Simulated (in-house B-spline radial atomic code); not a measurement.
**Bh⁵⁴⁺: starting-point dependence of G0W0 and RPA**

Question: which mean-field start gives which removal energy for Bh⁵⁴⁺, before and after G0W0?

Method: RPA, second order, AC-SOSEX and G0W0 (contour deformation) on a non-relativistic mean field, all electrons; no spin-orbit coupling, Breit or QED terms. Code: an in-house B-spline radial atomic code, version 1.

### Step 1. The atom as given

- element: bohrium (Z = 107)
- charge: +54
- electrons: 53
- configuration: [Kr] 4d10 4f7 (taken from the isoelectronic series)
- Hamiltonian: non-relativistic, point nucleus
- starts: Hartree-Fock, PBE, SCAN, TPSS

The outer shells:

Bh54+
```
[Kr] core
4d [↑↓][↑↓][↑↓][↑↓][↑↓]
4f [↑ ][↑ ][↑ ][↑ ][↑ ][↑ ][↑ ]
```

### Step 2. Run with the Hartree-Fock start

The run's settings:

```ini
Z = 107
electrons = 53.0
configuration = [Kr] 4d10 4f7
hamiltonian = nr
method = hf
lmax = 9
spin_polarised = True
box_radius = 1.98
intervals = 48
```

Command:

```sh
$ python run_gw.py task.json out
```

The settings of every run stand in task.json; they run in order.

The program writes no log. Results of the run, from its result record (rounded, main fields):

```text
status: converged
energies [hartree]:
  mean_field: -34776.02045
  exx_total: -34776.02045
  exchange: -449.8507466
  rpa: -4.5098426
  rpa_summed: -4.3952854
  direct_second_order: -4.7245793
  second_order_exchange: 1.2520304
  sosex: 1.2243749
rpa_by_multipole [hartree]: [-0.742124, -1.63229, -0.760501, -0.541861, -0.307795, -0.202373, -0.109856, -0.0596216, -0.0256105, -0.00979954, -0.00283274, -0.000582405, -3.51228e-05]
polarisability [bohr^3: independent particles, RPA]: [0.0117157, 0.00964054]
gap [hartree]: 18.21433
levels [hartree]:
  - {"name": "4f up", "occ": 1, "e": -118.5344, "sx": -8.180779, "vxc": -8.180779, "sc": 0.08183694, "z": 0.9957056, "qp": -118.4593, "tail": -0.006775219}
  - {"name": "4d down", "occ": 1, "e": -132.0668, "sx": -7.014254, "vxc": -7.014254, "sc": -0.000733701, "z": 0.9949418, "qp": -132.073, "tail": -0.005545536}
  - {"name": "4d up", "occ": 1, "e": -133.6553, "sx": -8.649646, "vxc": -8.649646, "sc": 0.4393517, "z": 0.9421918, "qp": -133.2212, "tail": -0.005245931}
  - {"name": "4p down", "occ": 1, "e": -143.9608, "sx": -7.887998, "vxc": -7.887998, "sc": 0.3540253, "z": 0.9707824, "qp": -143.6115, "tail": -0.004676886}
  - {"name": "4f down", "occ": 0, "e": -113.8524, "sx": -3.450234, "vxc": -3.450234, "sc": -0.2351179, "z": 0.9958656, "qp": -114.0946, "tail": -0.007100417}
```

Wall time 2.8 s (1 thread, shared host).

In the record, exx_total is the Hartree-Fock functional on the start's orbitals, rpa_summed the RPA energy up to lmax and rpa the same with the tail beyond it, gap the smallest same-spin excitation energy of the start. For a level, e is the start's value, sx and sc the exchange and correlation self-energies, vxc the start's own term, z the quasi-particle weight, and qp = e + sx − vxc + sc + tail. Deeper levels of weight under 0.85 meet poles of the self-energy and are not shown.

The 4f↑ level moves from -3225.48 to -3223.44 eV (weight 1.00).

The largest part of the RPA energy comes from multipole 1 (37 % of the sum).

### Step 3. Run with the PBE start

The settings differ from step 2 so:

```diff
@@ -4,3 +4,3 @@
 hamiltonian = nr
-method = hf
+method = pbe,pbe
 lmax = 9
```

From the record:

```text
status: converged
energies [hartree]:
  mean_field: -34777.29341
  exx_total: -34775.99825
  exchange: -449.770439
  rpa: -4.6520617
  rpa_summed: -4.5364501
  direct_second_order: -4.8926646
  second_order_exchange: 1.2945248
  sosex: 1.2632134
rpa_by_multipole [hartree]: [-0.76813, -1.69637, -0.781979, -0.557114, -0.314741, -0.206901, -0.111571, -0.0603913, -0.0258824, -0.0098899, -0.00285677, -0.000586992, -3.53938e-05]
polarisability [bohr^3: independent particles, RPA]: [0.0134005, 0.010697]
gap [hartree]: 14.68456
levels [hartree]:
  - {"name": "4f up", "occ": 1, "e": -116.5625, "sx": -8.18335, "vxc": -6.210768, "sc": 0.0998517, "z": 0.9947525, "qp": -118.4421, "tail": -0.006831085}
  - {"name": "4d down", "occ": 1, "e": -130.4631, "sx": -7.0377, "vxc": -5.42836, "sc": 0.009416699, "z": 0.9936243, "qp": -132.0686, "tail": -0.005589007}
  - {"name": "4p down", "occ": 1, "e": -141.4366, "sx": -7.889364, "vxc": -5.36453, "sc": 0.6712931, "z": 0.8577119, "qp": -143.2943, "tail": -0.004168231}
  - {"name": "4f down", "occ": 0, "e": -115.7786, "sx": -3.480607, "vxc": -5.412749, "sc": -0.2519726, "z": 0.995026, "qp": -114.1056, "tail": -0.007178766}
```

Wall time 2.9 s (1 thread, shared host).

The 4f↑ level moves from -3171.83 to -3222.97 eV (weight 0.99).

### Step 4. Run with the SCAN start

The settings differ from step 3 so:

```diff
@@ -4,3 +4,3 @@
 hamiltonian = nr
-method = pbe,pbe
+method = scan,scan
 lmax = 9
```

From the record:

```text
status: converged
energies [hartree]:
  mean_field: -34779.10117
  exx_total: -34776.00704
  exchange: -449.808961
  rpa: -4.6261933
  rpa_summed: -4.5112574
  direct_second_order: -4.8631306
  second_order_exchange: 1.2867001
  sosex: 1.2559231
rpa_by_multipole [hartree]: [-0.76248, -1.68785, -0.777954, -0.554141, -0.31305, -0.205748, -0.11095, -0.0600516, -0.0257364, -0.00983325, -0.0028399, -0.000583414, -3.51712e-05]
polarisability [bohr^3: independent particles, RPA]: [0.0132529, 0.0105981]
gap [hartree]: 14.88372
levels [hartree]:
  - {"name": "4f up", "occ": 1, "e": -116.6818, "sx": -8.181944, "vxc": -6.323649, "sc": 0.09740998, "z": 0.9948875, "qp": -118.4495, "tail": -0.00678869}
  - {"name": "4d down", "occ": 1, "e": -130.5503, "sx": -7.030657, "vxc": -5.506701, "sc": 0.007840613, "z": 0.993798, "qp": -132.072, "tail": -0.005544476}
  - {"name": "4p down", "occ": 1, "e": -141.8023, "sx": -7.890545, "vxc": -5.727023, "sc": 0.6331357, "z": 0.8747801, "qp": -143.3369, "tail": -0.004218198}
  - {"name": "4f down", "occ": 0, "e": -115.6666, "sx": -3.478041, "vxc": -5.292783, "sc": -0.2488162, "z": 0.9951421, "qp": -114.1078, "tail": -0.007126626}
```

It took 2.9 s on 1 thread, shared host.

Highest level 4f↑: -3175.07 eV in the start, -3223.17 eV after G0W0, weight 0.99.

### Step 5. Run with the TPSS start

The settings differ from step 4 so:

```diff
@@ -4,3 +4,3 @@
 hamiltonian = nr
-method = scan,scan
+method = tpss,tpss
 lmax = 9
```

From the record:

```text
status: converged
energies [hartree]:
  mean_field: -34777.05288
  exx_total: -34776.0065
  exchange: -449.767296
  rpa: -4.646514
  rpa_summed: -4.5310269
  direct_second_order: -4.8862613
  second_order_exchange: 1.2928988
  sosex: 1.2617113
rpa_by_multipole [hartree]: [-0.766542, -1.6946, -0.781212, -0.556561, -0.31443, -0.206689, -0.111457, -0.0603288, -0.0258554, -0.00987931, -0.00285368, -0.000586349, -3.53599e-05]
polarisability [bohr^3: independent particles, RPA]: [0.0133654, 0.0106744]
gap [hartree]: 14.74682
levels [hartree]:
  - {"name": "4f up", "occ": 1, "e": -116.5588, "sx": -8.182227, "vxc": -6.201299, "sc": 0.0994112, "z": 0.9947779, "qp": -118.4471, "tail": -0.006823399}
  - {"name": "4d down", "occ": 1, "e": -130.4678, "sx": -7.034331, "vxc": -5.425971, "sc": 0.009122493, "z": 0.9936667, "qp": -132.0726, "tail": -0.005580199}
  - {"name": "4p down", "occ": 1, "e": -141.5154, "sx": -7.88927, "vxc": -5.438819, "sc": 0.6627411, "z": 0.8617315, "qp": -143.3073, "tail": -0.004181301}
  - {"name": "4f down", "occ": 0, "e": -115.721, "sx": -3.478918, "vxc": -5.348052, "sc": -0.2509871, "z": 0.9950559, "qp": -114.11, "tail": -0.007168353}
```

Wall time 2.9 s (1 thread, shared host).

The 4f↑ level moves from -3171.73 to -3223.11 eV (weight 0.99).

### Step 6. All runs in one table

```
       start  level  mean field (eV)  G0W0 (eV)  weight  RPA (hartree)  RPA+SOSEX (hartree)  α, direct RPA (bohr³)   time
Hartree-Fock    4f↑         -3225.48   -3223.44   0.996       -4.50984             -3.28547               0.009641  2.8 s
         PBE    4f↑         -3171.83   -3222.97   0.995       -4.65206             -3.38885                0.01070  2.9 s
        SCAN    4f↑         -3175.07   -3223.17   0.995       -4.62619             -3.37027                0.01060  2.9 s
        TPSS    4f↑         -3171.73   -3223.11   0.995       -4.64651             -3.38480                0.01067  2.9 s
```

Times are single runs on a shared host.

### Step 7. Summary of results

| quantity | value |
| --- | --- |
| highest level, mean field (range over the runs) | -3225.48 to -3171.73 eV |
| highest level, G0W0 (range over the runs) | -3223.44 to -3222.97 eV |
| RPA correlation energy | -4.652 to -4.510 hartree |
| RPA+SOSEX | -3.3888 to -3.2855 hartree |

What this shows: The starts spread the highest level over 53.8 eV; after G0W0 0.47 eV remain, 0.87 % of that. Starts without exact exchange bind the level too weakly, through self-interaction, and G0W0 pulls it down by 48 to 51 eV. RPA gives the most correlation on PBE and the least on Hartree-Fock (3.1 % apart); over the runs it loosely follows the gap of the start, as smaller excitation energies give more correlation. For so heavy an element the non-relativistic levels are a model, not the real atom's.
